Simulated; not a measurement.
# Sn2CO3: the cost of one run

Computed with an electronic-structure code (DFT PBE+D3(BJ), scalar-relativistic, plane waves, PAW, unless a step's input says otherwise).

7 further runs of the same task are left out: 7 set aside as unsound or not needed.

### 1 The system as given

It takes space group P4mm (No. 99, tetragonal). Conventional cell: a = 3.820 Å, b = 3.820 Å, c = 19.013 Å, α = 90.00°, β = 90.00°, γ = 90.00°. Sn (site symmetry 4mm) is surrounded by 4 O at 2.25 Å. O (site symmetry 2mm) has 4 Sn at 2.25 Å as nearest neighbours. Sn (site symmetry 4mm) has 1 C at 2.20 Å and 4 O at 2.25 Å as nearest neighbours. C (site symmetry 4mm) is surrounded by 1 O at 1.15 Å. Around O (site symmetry 4mm) lie 1 C at 1.15 Å.

Structure file:

```cif
data_structure
_symmetry_space_group_name_H-M 'P 1'
_symmetry_Int_Tables_number 1
_cell_length_a 3.8202
_cell_length_b 3.8202
_cell_length_c 19.0130
_cell_angle_alpha 90.000
_cell_angle_beta 90.000
_cell_angle_gamma 90.000
_cell_volume 277.47
loop_
_atom_site_label
_atom_site_type_symbol
_atom_site_fract_x
_atom_site_fract_y
_atom_site_fract_z
_atom_site_occupancy
Sn1 Sn 0.50000 0.00000 0.21038 1
O1 O 0.00000 0.00000 0.27252 1
O2 O 0.50000 0.50000 0.27252 1
Sn2 Sn 0.00000 0.50000 0.33467 1
C1 C 0.00000 0.50000 0.45038 1
O3 O 0.00000 0.50000 0.51086 1
```

This is the geometry of the first run shown, built on a cell relaxed beforehand with the same method.

### 2 What is varied

Atoms count from 1 in the order of the input.

CO is moved over the surface cell; relaxed at each place: the height of the adsorbate's atoms; substrate rigid; the origin of the map has the adsorbate above Sn4.

- position of C5 along the first surface vector, from above Sn4: 8 values from 0.000 to 0.875, periodic
- position of C5 along the second surface vector, from above Sn4: 8 values from 0.000 to 0.875, periodic

Relaxed at each point: the height of the adsorbate's atoms; substrate rigid. Points are written as (first, second).

The two vectors of the plane (Å): (3.820, 0.000, 0.000); (0.000, 3.820, 0.000).

### 3 Point (0/8, 0/8) of the map's two axes

Input file input.yaml:

```yaml
crystal:
  lattice:
    - [3.8201708766, 0.0, 0.0]
    - [0.0, 3.8201708766, 0.0]
    - [0.0, 0.0, 19.0130360333]
  atoms:
    - { symbol: Sn, position: [0.5, 0.0, 0.2103819712] }
    - { symbol: O, position: [0.0, 0.0, 0.2725244936] }
    - { symbol: O, position: [0.5, 0.5, 0.2725244936] }
    - { symbol: Sn, position: [0.0, 0.5, 0.3346670159] }
    - { symbol: C, position: [0.0, 0.5, 0.4503771001] }
    - { symbol: O, position: [0.0, 0.5, 0.5108619169] }
basis:
  ecutwfc: 420
kpoints:
  mp_grid: { grid: [7, 7, 1] }
hamiltonian:
  xc: pbe
  pseudopotentials: { kind: paw, paw: { folder: soft_1 } }
  dispersion: d3bj
scf:
  occupations: { method: gaussian, width: 0.05 }
output:
  forces: true
  eigenvalues: true
relax:
  adjacent_minimum: "off"
  f_tol: 0.025
  max_steps: 16
  constraints: [{ sites: [0, 1, 2, 3] }, { sites: [4, 5], fix: xy }]
efield:
  axis: 3
  dipole_correction: true
  ramp_width: 0.04
```

The run is started by

```console
dft run input.yaml --threads 1 --pin off --max-ram 3072MiB --backend cpu --events-out ev --progress --plain --runs-dir out
```

**Question.** How long does this run take on 1 thread of Arm Neoverse N1, shared host, and how much memory does it need?

About 4.4 min, with a peak of 0.43 GiB.
